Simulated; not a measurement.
# BaTe: the cost of one run

Method: DFT PBEsol, scalar-relativistic, plane waves, PAW.

## (1) The starting structure

The structure is tetragonal, space group P4/nmm (No. 129). The conventional cell has a = 4.759 Å, b = 4.759 Å, c = 3.951 Å, α = 90.00°, β = 90.00°, γ = 90.00°. Ba (site symmetry 4mm) is surrounded by 4 O at 2.61 Å. Around O (site symmetry -4m2) lie 4 Ba at 2.61 Å.

As a file:

```xyz
4
Lattice="4.7592 0.0000 0.0000 0.0000 4.7592 0.0000 0.0000 0.0000 3.9514" Properties=species:S:1:pos:R:3 pbc="T T T"
Ba    0.0000    2.3796    1.0766
Ba    2.3796    0.0000    2.8748
O     2.3796    2.3796    0.0000
O     4.7592    4.7592    0.0000
```

The structure comes from the Materials Project (structure only).

## (2) One element swapped, cell strained: O → Te, first probe

The change: Te takes all sites of O, and lengths are scaled by 1.154 as a first guess of the size; strain xx, yy, zz, yz, xz, xy = -3.4, -3.4, -0.4, +0.0, +0.0, +0.0 %; atoms moved by 0.06 Å root mean square, at most 0.08 Å.

Contents of input.yaml:

```yaml
crystal:
  lattice:
    - [5.3061148847, 0.0, 0.0]
    - [0.0, 5.3061148847, 0.0]
    - [0.0, 0.0, 4.5421856944]
  atoms:
    - { symbol: Ba, position: [0.0, 0.5, 0.2509856524] }
    - { symbol: Ba, position: [0.5, 0.0, 0.7490143476] }
    - { symbol: Te, position: [0.5, 0.5, 0.0] }
    - { symbol: Te, position: [0.0, 0.0, 0.0] }
basis:
  ecutwfc: 420
kpoints:
  mp_grid: { grid: [4, 4, 4] }
hamiltonian:
  xc: pbesol
scf:
  occupations: { method: gaussian, width: 0.1 }
output:
  forces: true
  stress: true
  eigenvalues: true
```

Launch:

```console
$ dft run input.yaml --threads 1 --pin off --max-ram 1331MiB --backend cpu --events-out ev --progress --plain --runs-dir out
```

**Question.** How long does this run take on 1 thread of an x86-64 CPU, shared host, and how much memory does it need?

About 10 s, with a peak of 0.42 GiB.
